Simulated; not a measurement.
# FePbO3, perovskite type: one geometry, two states

An SCF can end in more than one state. Here FePbO3, perovskite type, a known structure type filled with other elements, at an estimated volume, is run from each state found earlier: which lies lowest, and what else changes?

Method: DFT, PBEsol, with U_eff = 4.59 eV on Fe d, plane waves, PAW.

### 1 The structure

The structure is cubic, space group Pm-3m (No. 221). The conventional cell has a = 3.837 Å, b = 3.837 Å, c = 3.837 Å, α = 90.00°, β = 90.00°, γ = 90.00°. Fe (site symmetry m-3m) is surrounded by 6 O at 1.92 Å. Around O (site symmetry 4/mmm) lie 2 Fe at 1.92 Å and 4 Pb at 2.71 Å. Pb (site symmetry m-3m) has 12 O at 2.71 Å as nearest neighbours.

Coordinates:

```
CELL_PARAMETERS angstrom
3.83657 0.00000 0.00000
0.00000 3.83657 0.00000
0.00000 0.00000 3.83657
ATOMIC_POSITIONS crystal
Fe 0.00000 0.00000 0.00000
O 0.50000 0.00000 0.00000
O 0.00000 0.50000 0.00000
O 0.00000 0.00000 0.50000
Pb 0.50000 0.50000 0.50000
```

The states: A, Fe1 up (collinear spin); B, no atom with a moment over 0.3 μB (collinear spin). Each run reads its own saved solution as saved_state.

### 2 State A: the run

input.yaml

```yaml
crystal:
  lattice:
    - [3.83656926, 0.0, 0.0]
    - [0.0, 3.83656926, 0.0]
    - [0.0, 0.0, 3.83656926]
  atoms:
    - { symbol: Fe, position: [0.0, 0.0, 0.0], spin: 4.0 }
    - { symbol: O, position: [0.5, 0.0, 0.0] }
    - { symbol: O, position: [0.0, 0.5, 0.0] }
    - { symbol: O, position: [0.0, 0.0, 0.5] }
    - { symbol: Pb, position: [0.5, 0.5, 0.5] }
kpoints:
  mp_grid: { grid: [6, 6, 6], shift: [0, 0, 0] }
  band_path:
    path:
      - [0.0, 0.0, 0.0]
      - [0.0, 0.5, 0.0]
      - [0.5, 0.5, 0.0]
      - [0.0, 0.0, 0.0]
      - [0.5, 0.5, 0.5]
      - [0.0, 0.5, 0.0]
      - [0.5, 0.5, 0.5]
      - [0.5, 0.5, 0.0]
    npoints: 8
magnetization:
  spin_polarized: true
scf:
  occupations: { method: gaussian, width: 0.0145 }
  lower_state_search: "off"
  max_iter: 200
hamiltonian:
  pseudopotentials: { kind: paw }
  xc: pbesol
  hubbard:
    projectors: all-electron-ortho-atomic
    sites: [{ species: Fe, l: d, u_eff: 4.59 }]
basis:
  ecutwfc: 420
  fft_grid_basis: typed
output:
  forces: true
  stress: true
  eigenvalues: true
  bader: true
  populations: true
  elf: true
  write_potential: true
  volumetric_format: npy
  dos:
    e_range: [-12, 8]
    de: 0.05
    projected: { site_lists: { Fe: [Fe], O: [O], Pb: [Pb] } }
  write_density: true
checkpoint:
  read: saved_state
```

On the command line:

```sh
dft run input.yaml --threads 1 --pin off --max-ram 2560MiB --backend cpu --events-out ev --progress --plain --runs-dir out
```

Log (excerpt; [...] marks lines left out):

```text
Warning: checkpoint.read: basis.xc_grid differs: saved 1, current 2 (points along each axis for each point of the dense box; where the key is left out runs that use forces, runs that use the stress, dielectric runs by a finite field, finite-displacement phonons, runs of [...]
Warning: RAYON_NUM_THREADS=1 ignored (pool sized by the plan → 1); use --threads N
Fe: projections on atomic orbitals take those of the free atom [Ne] 3s2 3p6 3d6 4s2, of charge +0.00 (hamiltonian.pseudopotentials.projection_atoms); the dataset's partial waves leave at most 1.1e-6 of an orbital's norm unspanned inside its sphere
O: projections on atomic orbitals take those of the free atom [He] 2s2 2p4, of charge +0.00 (hamiltonian.pseudopotentials.projection_atoms); the dataset's partial waves leave at most 1.9e-8 of an orbital's norm unspanned inside its sphere
Pb: projections on atomic orbitals take those of the free atom [Xe 4f14] 5d10 6s2 6p2, of charge +0.00 (hamiltonian.pseudopotentials.projection_atoms); the dataset's partial waves leave at most 2.1e-5 of an orbital's norm unspanned inside its sphere
[...]
Pseudopotentials: kind: paw
Pseudopotential: Fe, paw, valence charge 16, recommended cutoff 420 eV (normal), Fe.paw
Pseudopotential: O, paw, valence charge 6, recommended cutoff 420 eV (normal), O.paw
Pseudopotential: Pb, paw, valence charge 14, recommended cutoff 420 eV (normal), Pb.paw
Functional definition: PBEsol
[...]
Crystal: 5 atoms, lattice volume = 56.471 Å³
[...]
Absolute magnetization: 4.2006 μB (∫|ρ↑−ρ↓|, with the PAW one-centre terms)
Spin contamination: 0.2061 ħ² per cell (⟨S²⟩ above its minimum at these occupations)
Per-site moments (μB) at R_I (Å): [(3.444456235529689, 0.791292409875), (0.06228104145345451, 0.791292409875), (0.0622810414534552, 0.791292409875), (0.06228104145345531, 0.791292409875), (0.0031899337242539704, 1.119056457848115)]
Free energy (F): -17881.670757 eV
[...]
E sigma→0 (E₀):  -17881.670513 eV
Entropy (-TS):   -0.000488 eV (-0.098 meV/atom)
Fermi energy:    11.707627 eV
[...]
--- Forces (eV/Å), atoms counted from 1 ---
  atom   1  Fe    -0.00000000     0.00000000     0.00000000
  atom   2  O     -0.00000000    -0.00000000    -0.00000000
  atom   3  O      0.00000000     0.00000000     0.00000000
  atom   4  O      0.00000000     0.00000000     0.00000000
  atom   5  Pb     0.00000000    -0.00000000     0.00000000
[...]
--- Stress (GPa, compression-positive) ---
        5.083355       0.000000      -0.000000
        0.000000       5.083355       0.000000
        0.000000       0.000000       5.083355
  P = ⅓ Tr σ = 5.0834 GPa (50.834 kbar)
--- Band table (eV; the first three rows and the last of 40) ---
[...]
Occupation matrices written to <dir>
--- Löwdin populations: 5 sites ---
  site symbol       q [e]    m [muB]
     0     Fe     14.4505     3.6070
     1      O      6.7465     0.1221
     2      O      6.7465     0.1221
     3      O      6.7465     0.1221
     4     Pb     13.0950     0.0278
  spilling = 0.004476 (of n_electrons = 48.000000)
--- Bader charges: 5 sites ---
  site symbol  charge [e]  shift [e]    m [muB]
     0     Fe      1.8728     0.0038     3.7205
     1      O     -1.0980     0.0013     0.0967
     2      O     -1.0980     0.0013     0.0967
     3      O     -1.0980     0.0013     0.0967
     4     Pb      1.4213     0.0000     0.0173
  estimated error of the sums over rays = 7.1e-4 e
```

Run time: 56 s. Hardware: 1 thread of an x86-64 CPU, shared host; peak memory 0.52 GiB.

### 3 What state A looks like

Counts of states in windows (eV from the Fermi level; tetrahedra), total and projected:

```
from    to  total    up  down  Fe d   O p  Pb s  Pb p
-8.0  -7.0   3.90  3.04  0.86  2.41  0.79  0.55  0.05
-7.0  -6.0   1.47  1.21  0.27  0.66  0.44  0.26  0.01
-6.0  -5.0   1.89  1.00  0.89  0.51  0.90  0.27  0.05
-5.0  -4.0   2.99  0.70  2.29  0.44  2.23  0.03  0.17
-4.0  -3.0   2.44  1.34  1.10  0.38  1.64  0.03  0.28
-3.0  -2.0   2.13  1.08  1.05  0.30  1.50  0.08  0.15
-2.0  -1.0   4.83  2.57  2.26  0.29  4.17  0.14  0.12
-1.0   0.0   3.30  2.02  1.28  0.17  2.71  0.30  0.05
 0.0   1.0   0.66  0.60  0.06  0.15  0.46  0.03  0.00
 1.0   2.0   2.44  0.36  2.07  1.79  0.55  0.00  0.04
 2.0   3.0   1.82  0.00  1.82  1.36  0.36  0.01  0.04
 3.0   4.0   0.61  0.03  0.58  0.34  0.18  0.00  0.04
 4.0   5.0   1.44  0.51  0.94  0.29  0.33  0.02  0.69
```

By element, from the tables in the log (a charge is positive for electrons lost):

| element | atoms | Bader charge (e) | Bader volume (Å³) | Löwdin charge (e) | Bader moment, size (μB) |
| --- | --- | --- | --- | --- | --- |
| Fe | 1 | +1.87 | 6.7 | +1.55 | 3.72 |
| O | 3 | -1.10 | 10.8 | -0.75 | 0.10 |
| Pb | 1 | +1.42 | 17.4 | +0.90 | 0.02 |

Löwdin charges rest on a small set of atomic orbitals that misses 0.4 % of the electrons, so they need not add up to the cell's charge and can differ from Bader's even in sign.

Eigenvalues of the corrected shells' occupation matrices:

```csv
atom,shell,spin,eigenvalues
Fe1,d,up,0.88 0.88 1.00 1.00 1.00
Fe1,d,down,0.17 0.17 0.17 0.29 0.29
```

The main site moments: Fe1 up.

### 4 State B: the run

input.yaml, as its differences from that of step 2:

```diff
@@ -6,3 +6,3 @@
   atoms:
-    - { symbol: Fe, position: [0.0, 0.0, 0.0], spin: 4.0 }
+    - { symbol: Fe, position: [0.0, 0.0, 0.0], spin: 0.06 }
     - { symbol: O, position: [0.5, 0.0, 0.0] }
@@ -13,13 +13,2 @@
   mp_grid: { grid: [6, 6, 6], shift: [0, 0, 0] }
-  band_path:
-    path:
-      - [0.0, 0.0, 0.0]
-      - [0.0, 0.5, 0.0]
-      - [0.5, 0.5, 0.0]
-      - [0.0, 0.0, 0.0]
-      - [0.5, 0.5, 0.5]
-      - [0.0, 0.5, 0.0]
-      - [0.5, 0.5, 0.5]
-      - [0.5, 0.5, 0.0]
-    npoints: 8
 magnetization:
```

On the command line:

```sh
dft run input.yaml --threads 1 --pin off --max-ram 2560MiB --backend cpu --events-out ev --progress --plain --runs-dir out
```

Log (excerpt; [...] marks lines left out):

```text
Warning: checkpoint.read: basis.xc_grid differs: saved 1, current 2 (points along each axis for each point of the dense box; where the key is left out runs that use forces, runs that use the stress, dielectric runs by a finite field, finite-displacement phonons, runs of [...]
Warning: RAYON_NUM_THREADS=1 ignored (pool sized by the plan → 1); use --threads N
Fe: projections on atomic orbitals take those of the free atom [Ne] 3s2 3p6 3d6 4s2, of charge +0.00 (hamiltonian.pseudopotentials.projection_atoms); the dataset's partial waves leave at most 1.1e-6 of an orbital's norm unspanned inside its sphere
O: projections on atomic orbitals take those of the free atom [He] 2s2 2p4, of charge +0.00 (hamiltonian.pseudopotentials.projection_atoms); the dataset's partial waves leave at most 1.9e-8 of an orbital's norm unspanned inside its sphere
Pb: projections on atomic orbitals take those of the free atom [Xe 4f14] 5d10 6s2 6p2, of charge +0.00 (hamiltonian.pseudopotentials.projection_atoms); the dataset's partial waves leave at most 2.1e-5 of an orbital's norm unspanned inside its sphere
[...]
Pseudopotentials: kind: paw
[...]
WARN: the starting moments were not kept: the SCF closed with an absolute magnetisation of 1.1e-5 μB, where they sum to 0.06 μB in size (1 site). That is at most 0.1 of that sum. Measured as dr2_m measures the in/out step, that magnetisation stands 1.0e-10 eV from none, at or under the [...]
Entropy (-TS):   -0.000338 eV (-0.068 meV/atom)
Fermi energy:    11.347498 eV
[...]
--- Forces (eV/Å), atoms counted from 1 ---
  atom   1  Fe    -0.00000000    -0.00000000     0.00000000
  atom   2  O     -0.00000000    -0.00000000     0.00000000
  atom   3  O      0.00000000     0.00000000     0.00000000
  atom   4  O      0.00000000    -0.00000000     0.00000000
  atom   5  Pb     0.00000000     0.00000000     0.00000000
[...]
--- Stress (GPa, compression-positive) ---
      -10.272366       0.000000       0.000000
        0.000000     -10.272366       0.000000
        0.000000       0.000000     -10.272366
  P = ⅓ Tr σ = -10.2724 GPa (-102.724 kbar)
--- Band table (eV; the first three rows and the last of 40) ---
[...]
Occupation matrices written to <dir>
--- Löwdin populations: 5 sites ---
  site symbol       q [e]    m [muB]
     0     Fe     14.9409     0.0000
     1      O      6.6248     0.0000
     2      O      6.6248     0.0000
     3      O      6.6248     0.0000
     4     Pb     13.0108     0.0000
  spilling = 0.003622 (of n_electrons = 48.000000)
--- Bader charges: 5 sites ---
  site symbol  charge [e]  shift [e]    m [muB]
     0     Fe      1.5336     0.0052     0.0000
     1      O     -1.0117     0.0017     0.0000
     2      O     -1.0117     0.0017     0.0000
     3      O     -1.0117     0.0017     0.0000
     4     Pb      1.5014     0.0000     0.0000
  estimated error of the sums over rays = 4.6e-4 e
```

Caution: the run may have ended on a state that is not the lowest.

Run time: 56 s. Hardware: 1 thread of an x86-64 CPU, shared host; peak memory 0.48 GiB.

### 5 What state B looks like

Counts of states in windows (eV from the Fermi level; tetrahedra), total and projected:

```csv
from,to,total,Fe d,O p,Pb s,Pb p
-8.0,-7.0,1.80,0.13,0.55,1.01,0.03
-7.0,-6.0,0.20,0.01,0.06,0.11,0.00
-6.0,-5.0,1.62,0.29,1.09,0.01,0.10
-5.0,-4.0,4.88,1.20,3.12,0.07,0.31
-4.0,-3.0,3.51,1.14,2.08,0.13,0.07
-3.0,-2.0,2.39,1.12,0.99,0.17,0.07
-2.0,-1.0,3.81,0.52,2.94,0.13,0.14
-1.0,0.0,5.69,1.91,3.46,0.09,0.17
0.0,1.0,2.08,0.77,1.08,0.15,0.06
1.0,2.0,0.15,0.13,0.01,0.00,0.00
2.0,3.0,1.41,1.07,0.21,0.00,0.00
3.0,4.0,1.15,0.69,0.31,0.00,0.06
4.0,5.0,2.16,0.70,0.60,0.02,0.70
```

By element, from the tables in the log (a charge is positive for electrons lost):

| element | atoms | Bader charge (e) | Bader volume (Å³) | Löwdin charge (e) |
| --- | --- | --- | --- | --- |
| Fe | 1 | +1.53 | 7.3 | +1.06 |
| O | 3 | -1.01 | 10.6 | -0.62 |
| Pb | 1 | +1.50 | 17.5 | +0.99 |

Löwdin charges rest on a small set of atomic orbitals that misses 0.4 % of the electrons, so they need not add up to the cell's charge and can differ from Bader's even in sign.

Occupation eigenvalues of the Hubbard shells:

```csv
atom,shell,spin,eigenvalues
Fe1,d,up,0.28 0.28 0.87 0.87 0.87
Fe1,d,down,0.28 0.28 0.87 0.87 0.87
```

### 6 The states side by side

| state | free energy (meV/atom) | largest site moment (μB) | size of the net moment (μB/cell) | gap (eV) | pressure (GPa) | largest force (eV/Å) | SCF cycles |
| --- | --- | --- | --- | --- | --- | --- | --- |
| A | 0.0 | 3.72 | 4.03 | metal | 5.1 | 0.00 | 15 |
| B | 354.9 | 0.00 | 0.00 | metal | -10.3 | 0.00 | 41 |

**Reading.** State A lies lowest, 354.9 meV per atom under state B. At the same volume their pressures differ by 15.4 GPa, the state with the larger moments having the higher pressure, so it wants the larger volume, as magnetism tends to expand a lattice. Every run converged, so convergence alone does not show that a state is the lowest.

